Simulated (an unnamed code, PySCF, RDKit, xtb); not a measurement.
# GaPO2: a search for the lowest isomer, part 2 of 2

Given the formula GaPO2 and nothing else, which arrangement of the atoms is the most stable in the gas at 200 K, and what are its properties?

xtb, the unnamed code and PySCF; isolated molecules. The steps go on from the part before.

**13. Frequencies after a tight-binding relaxation (GFN2-xTB)**

File start.xyz:

```xyz
4
c712ar
Ga    -2.335795     0.915091     0.684004
O     -4.364552     0.620311    -0.011973
O     -3.139530    -0.968599     1.384523
P     -4.512047    -0.758527     0.687976
```

Command:

```sh
$ xtb start.xyz --gfn 2 --ohess tight
```

The log of the run, shortened:

```text
* xtb version 6.7.1
[...]
          :  # basis functions                  28          :
[...]
          :  # electrons                        20          :
[...]
          :  Hamiltonian                  GFN2-xTB          :
[...]
          :  net charge                          0          :
          :  unpaired electrons                  0          :
[...]
   *** convergence criteria satisfied after 12 iterations ***
[...]
   *** GEOMETRY OPTIMIZATION CONVERGED AFTER 6 ITERATIONS ***
[...]
   *** convergence criteria satisfied after 3 iterations ***
[...]
         ::                     SUMMARY                     ::
         :::::::::::::::::::::::::::::::::::::::::::::::::::::
         :: total energy             -11.991283028760 Eh    ::
         :: gradient norm              0.000040946712 Eh/a0 ::
         :: HOMO-LUMO gap              3.018627770338 eV    ::
         ::.................................................::
         :: SCC energy               -12.027999393694 Eh    ::
         :: -> isotropic ES            0.066347911861 Eh    ::
         :: -> anisotropic ES          0.003217210508 Eh    ::
         :: -> anisotropic XC          0.001267995885 Eh    ::
         :: -> dispersion             -0.002850330695 Eh    ::
         :: repulsion energy           0.036716364934 Eh    ::
         :: add. restraining           0.000000000000 Eh    ::
         :: total charge               0.000000000000 e     ::
         :::::::::::::::::::::::::::::::::::::::::::::::::::::
[...]
        10        2.0000           -0.3893156             -10.5938 (HOMO)
        11                         -0.2783831              -7.5752 (LUMO)
[...]
     #   Z          covCN         q      C6AA      α(0)
     1  31 Ga       1.714     0.397   210.301    32.624
     2   8 O        1.338    -0.439    22.040     6.316
     3   8 O        1.338    -0.439    22.040     6.316
     4  15 P        2.270     0.482   155.283    23.415
[...]
molecular dipole:
                 x           y           z       tot (Debye)
 q only:        0.432       0.332      -0.001
   full:        0.530       0.407      -0.001       1.699
molecular quadrupole (traceless):
[...]
          | TOTAL ENERGY              -11.991283028760 Eh   |
          | TOTAL ENTHALPY            -11.978367395163 Eh   |
          | TOTAL FREE ENERGY         -12.013396424822 Eh   |
          | GRADIENT NORM               0.000040965731 Eh/α |
[...]
```

**14. Electronic excitations (TD-CAM-B3LYP/def2-SVPD)**

An in-house driver calls PySCF's response routines at TD-CAM-B3LYP/def2-SVPD; it has no typed input.

The log of the run:

```text
coarse grid: 24192 points
cycle   1  E = -2416.1235328218  dE = -1.991e-02  |g| = 1.115e+00  |ddm| = 2.338e+00
cycle   2  E = -2415.7304214790  dE =  3.931e-01  |g| = 1.812e+00  |ddm| = 2.197e+00
cycle   3  E = -2416.3614516337  dE = -6.310e-01  |g| = 9.404e-02  |ddm| = 1.311e+00
cycle   4  E = -2416.3625582112  dE = -1.107e-03  |g| = 5.631e-02  |ddm| = 1.455e-01
cycle   5  E = -2416.3629160097  dE = -3.578e-04  |g| = 6.651e-03  |ddm| = 4.223e-02
cycle   6  E = -2416.3629263359  dE = -1.033e-05  |g| = 9.976e-04  |ddm| = 7.105e-03
cycle   7  E = -2416.3629269275  dE = -5.917e-07  |g| = 3.415e-04  |ddm| = 3.346e-03
final grid: 47632 points
cycle   8  E = -2416.3629307090  dE = -8.990e-10  |g| = 5.162e-04  |ddm| = 1.118e-03
cycle   9  E = -2416.3629305624  dE =  1.466e-07  |g| = 1.022e-03  |ddm| = 1.057e-03
cycle  10  E = -2416.3629307619  dE = -1.995e-07  |g| = 3.770e-05  |ddm| = 6.765e-04
cycle  11  E = -2416.3629307623  dE = -3.638e-10  |g| = 1.396e-05  |ddm| = 5.319e-05
converged SCF energy = -2416.3629307623

Static polarisability (au): isotropic 57.490, principal 49.072 53.710 69.688

Singlet excitations
state   eV       nm        f      main configurations
  1   3.6474    339.9   0.03140   H->L 0.94
  2   4.9363    251.2   0.00000   H-1->L 0.91, H-1->L+1 0.08
  3   4.9563    250.2   0.08666   H->L+1 0.94
  4   5.4466    227.6   0.04691   H->L+2 0.84, H-2->L 0.14
  5   5.8875    210.6   0.04010   H-2->L 0.81, H->L+2 0.13
  6   6.3457    195.4   0.00731   H-3->L 0.90
  7   6.6831    185.5   0.00000   H-1->L+1 0.90, H-1->L 0.08
  8   6.8094    182.1   0.07956   H->L+3 0.93

Triplet excitations (Tamm-Dancoff, eV): 2.7668 3.4766 4.3002
```

The roots found:

```csv
excited state,energy (eV),strength
1,3.647,0.0314
2,4.936,0.0000
3,4.956,0.0867
4,5.447,0.0469
5,5.888,0.0401
6,6.346,0.0073
7,6.683,0.0000
8,6.809,0.0796
```

**15. NMR shieldings (GIAO PBE0/pcSseg-1)**

An in-house driver calls PySCF's response routines at GIAO PBE0/pcSseg-1; it has no typed input.

The log of the run:

```text
coarse grid: 24192 points
cycle   1  E = -2415.6883137608  dE =  1.078e-02  |g| = 1.388e+00  |ddm| = 2.183e+00
cycle   2  E = -2414.9777213192  dE =  7.106e-01  |g| = 2.320e+00  |ddm| = 2.142e+00
cycle   3  E = -2415.9488220417  dE = -9.711e-01  |g| = 2.928e-01  |ddm| = 1.556e+00
cycle   4  E = -2415.9622333542  dE = -1.341e-02  |g| = 1.028e-01  |ddm| = 2.390e-01
cycle   5  E = -2415.9631942936  dE = -9.609e-04  |g| = 9.054e-03  |ddm| = 5.490e-02
cycle   6  E = -2415.9632087437  dE = -1.445e-05  |g| = 2.221e-03  |ddm| = 9.224e-03
cycle   7  E = -2415.9632090917  dE = -3.480e-07  |g| = 1.694e-03  |ddm| = 2.413e-03
final grid: 47632 points
cycle   8  E = -2415.9632319571  dE =  3.198e-06  |g| = 4.404e-03  |ddm| = 3.464e-03
cycle   9  E = -2415.9632093490  dE =  2.261e-05  |g| = 1.166e-02  |ddm| = 9.003e-03
cycle  10  E = -2415.9632357142  dE = -2.637e-05  |g| = 1.907e-04  |ddm| = 6.542e-03
cycle  11  E = -2415.9632357209  dE = -6.766e-09  |g| = 1.552e-05  |ddm| = 1.201e-04
cycle  12  E = -2415.9632357210  dE = -4.593e-11  |g| = 4.166e-06  |ddm| = 1.642e-05
converged SCF energy = -2415.9632357210

GIAO shielding tensors (ppm)
atom      isotropic    diamagn.    paramagn.     s11        s22        s33       span
  0 Ga    1904.369    2640.263    -735.893   1599.874   1757.350   2355.883    756.009
  1 O     -200.312     408.544    -608.857   -553.683   -138.744     91.491    645.174
  2 O     -200.257     399.339    -599.596   -553.541   -138.621     91.392    644.934
  3 P     -129.044     969.214   -1098.258   -441.618      4.934     49.553    491.172
```

Isotropic shieldings (absolute, not shifts):

```
atoms  shielding (ppm)
  Ga1           1904.4
   O2           -200.3
   O3           -200.3
   P4           -129.0
```

**16. The cation at the same geometry (PBE0/def2-TZVPD)**

File input.yaml:

```yaml
crystal:
  periodic: [false, false, false]
  atoms:
    - {symbol: Ga, position_ang: [-2.335795, 0.915091, 0.684004]}
    - {symbol: O, position_ang: [-4.364552, 0.620311, -0.011973]}
    - {symbol: O, position_ang: [-3.139530, -0.968599, 1.384523]}
    - {symbol: P, position_ang: [-4.512047, -0.758527, 0.687976]}
basis:
  gaussian: {orbitals: def2-TZVPD}
total_charge: 1
magnetization: {spin_polarized: true, initial_magnetization: 1}
hamiltonian: {xc: {name: PBE0}}
```

Command:

```sh
$ dft run input.yaml --threads 1 --pin off --max-ram 2610MiB --events-out events.jsonl --progress --plain --runs-dir runs
```

The log of the run:

```text
Warning: RAYON_NUM_THREADS=1 ignored (pool sized by the plan → 1); use --threads N
Functional definition: PBE0
  name "PBE0"
  parameter a = 0.25
  parameter kappa = 0.804
  parameter beta = 0.06672455060314922
  exchange = (1 - a)*pbe_x(kappa = kappa, mu = beta*pi^2/3) + a*exact_x
  correlation = pbe_c(beta = beta)
1084 factors; their error is unknown
mean field evaluation 1: about -65716.1127 eV, gradient 8.4e1 eV
mean field evaluation 2: about -65508.1297 eV, gradient 1.8e2 eV
mean field evaluation 4: about -65739.5632 eV, gradient 1.9e1 eV
mean field evaluation 8: about -65741.2457 eV, gradient 2.8e-1 eV
mean field evaluation 16: about -65741.4554 eV, gradient 5.4e-4 eV
mean field -65741.45543815 eV, -2415.9539261932 hartree, gradient 7.2e-5 eV, S^2 0.759399; 0 other end points of the search recorded, 0 dependent functions left out
reference -65741.45547314 eV, -2415.9539274787 hartree; 31, 30 occupied and 146, 147 virtual orbitals, 1084 factors
Total energy: -65741.45547314 eV, -2415.9539274787 hartree
```

Run time: 11 s. Hardware: 1 thread of Intel Xeon Platinum 8375C at 2.90GHz (Ice Lake), shared host; peak memory 0.55 GiB.

Difference from the parent: 9.14 eV.

**17. The anion at the same geometry (PBE0/def2-TZVPD)**

input.yaml: that of step 16 with these lines changed.

```diff
@@ -8,5 +8,11 @@
 basis:
-  gaussian: {orbitals: def2-TZVPD}
-total_charge: 1
-magnetization: {spin_polarized: true, initial_magnetization: 1}
-hamiltonian: {xc: {name: PBE0}}
+  gaussian:
+    orbitals: def2-TZVPD
+total_charge: -1
+magnetization:
+  spin_polarized: true
+  initial_magnetization: 1
+hamiltonian:
+  xc: {name: PBE0}
+scf:
+  lower_state_search: off
```

Command:

```sh
$ dft run input.yaml --threads 1 --pin off --max-ram 2610MiB --events-out events.jsonl --progress --plain --runs-dir runs
```

The log of the run, shortened:

```text
Warning: RAYON_NUM_THREADS=1 ignored (pool sized by the plan → 1); use --threads N
Functional definition: PBE0
  name "PBE0"
[...]
1084 factors; their error is unknown
[...]
mean field -65751.18768501 eV, -2416.3115796684 hartree, gradient 6.0e-6 eV, S^2 0.757759; 0 other end points of the search recorded, 0 dependent functions left out
reference -65751.18771508 eV, -2416.3115807735 hartree; 32, 31 occupied and 145, 146 virtual orbitals, 1084 factors
Total energy: -65751.18771508 eV, -2416.3115807735 hartree
Checks for a lower state left out: stability, starts, cluster_reference, orbital_swaps, neighbouring_geometries, increment
```

Wall time 7.2 s (1 thread of Intel Xeon Platinum 8375C at 2.90GHz (Ice Lake), shared host); peak memory 0.48 GiB.

Parent less the species with the added electron: 0.60 eV.

**18. The triplet at the same geometry (PBE0/def2-TZVPD)**

input.yaml: that of step 17 with these lines changed.

```diff
@@ -10,9 +10,6 @@
     orbitals: def2-TZVPD
-total_charge: -1
 magnetization:
   spin_polarized: true
-  initial_magnetization: 1
+  initial_magnetization: 2
 hamiltonian:
   xc: {name: PBE0}
-scf:
-  lower_state_search: off
```

Command:

```sh
$ dft run input.yaml --threads 1 --pin off --max-ram 2610MiB --events-out events.jsonl --progress --plain --runs-dir runs
```

The log of the run:

```text
Warning: RAYON_NUM_THREADS=1 ignored (pool sized by the plan → 1); use --threads N
Functional definition: PBE0
  name "PBE0"
  parameter a = 0.25
  parameter kappa = 0.804
  parameter beta = 0.06672455060314922
  exchange = (1 - a)*pbe_x(kappa = kappa, mu = beta*pi^2/3) + a*exact_x
  correlation = pbe_c(beta = beta)
1084 factors; their error is unknown
mean field evaluation 1: about -65735.3773 eV, gradient 5.5e1 eV
mean field evaluation 2: about -65584.5635 eV, gradient 1.6e2 eV
mean field evaluation 4: about -65739.7883 eV, gradient 3.0e1 eV
mean field evaluation 8: about -65747.6694 eV, gradient 4.7e-1 eV
mean field evaluation 16: about -65747.9065 eV, gradient 1.7e-2 eV
mean field evaluation 32: about -65747.8781 eV, gradient 1.4e0 eV
mean field -65747.90647997 eV, -2416.1909976074 hartree, gradient 1.8e-5 eV, S^2 2.011221; 2 other end points of the search recorded, 0 dependent functions left out
reference -65747.90651229 eV, -2416.1909987949 hartree; 32, 30 occupied and 145, 147 virtual orbitals, 1084 factors
Total energy: -65747.90651229 eV, -2416.1909987949 hartree
```

It took 17 s on 1 thread of Intel Xeon Platinum 8375C at 2.90GHz (Ice Lake), shared host; peak memory 0.55 GiB.

It lies 2.69 eV above the singlet.

**19. Stability of the closed-shell solution (PBE0/def2-SVP)**

File input.py:

```python
from pyscf import gto, dft

mol = gto.M(
    atom=[
    ('Ga', (-2.335795, 0.915091, 0.684004)),
    ('O', (-4.364552, 0.620311, -0.011973)),
    ('O', (-3.139530, -0.968599, 1.384523)),
    ('P', (-4.512047, -0.758527, 0.687976)),
],
    verbose=3,
    basis='def2-svp',
    spin=0,
    max_memory=1860,
    charge=0,
)

ks = dft.RKS(mol)
ks.xc = 'pbe0'
ks = ks.density_fit(auxbasis='def2-universal-jkfit')
ks.max_cycle = 100
ks.grids.level = 3
ks.kernel()
if not ks.converged:
    ks = ks.newton().run(ks.mo_coeff, ks.mo_occ)

energy = ks.e_tot
print(f'total energy: {energy:.8f} hartree')
mo_i, mo_e, stable_i, stable_e = ks.stability(internal=True, external=True, return_status=True)
print('stable: internal', stable_i, 'external', stable_e)
```

Command:

```sh
$ OMP_NUM_THREADS=1 python input.py
```

The log of the run:

```text
converged SCF energy = -2415.71765325547
total energy: -2415.71765326 hartree
<class 'pyscf.df.df_jk.DFRKS'> wavefunction is stable in the internal stability analysis
<class 'pyscf.df.df_jk.DFRKS'> wavefunction is stable in the real -> complex stability analysis
<class 'pyscf.df.df_jk.DFRKS'> wavefunction is stable in the RHF/RKS -> UHF/UKS stability analysis
stable: internal True external True
```

**20. Results**

The summary covers parts 1 to 2.

| quantity | value |
| --- | --- |
| lowest structure found | [O]1[P][O][Ga]1 ‡, singlet, C2v |
| funnel | 26 starts, 7 minima at GFN2-xTB, 6 screening runs, 1 rescued, 3 relaxed, 1 ranked |
| harmonic wavenumbers, lowest and highest (r2SCAN-D4/def2-SVP) | 152 and 1046 cm⁻¹ |
| rotational constants, same geometry | 0.3527, 0.09202, 0.07298 cm⁻¹ |
| dipole moment (PBE0/def2-TZVPD) | 0.36 D |
| HOMO energy (PBE0/def2-TZVPD) | -7.03 eV |
| LUMO energy (PBE0/def2-TZVPD) | -2.44 eV |
| HOMO–LUMO gap (PBE0/def2-TZVPD) | 4.58 eV |
| lowest excitation (TD-CAM-B3LYP/def2-SVPD) | 3.65 eV (f = 0.031) |
| strongest of the states computed, same level | 4.96 eV (f = 0.087) |
| lowest triplet excitation, same level, Tamm-Dancoff | 2.77 eV |
| vertical ionisation energy | 9.14 eV |
| vertical electron affinity | 0.60 eV |
| vertical triplet less singlet | +2.69 eV |

What this shows: The search ends on `[O]1[P][O][Ga]1` ‡. Only this structure reached the final ranking, so no rival was compared at the last level. The search is not exhaustive (a finite list of starts, one conformer a finalist), so a lower isomer can't be ruled out.

‡ marks the bonded skeleton alone, with all bonds drawn single: no Lewis structure was assigned that passes a check against the bond lengths.
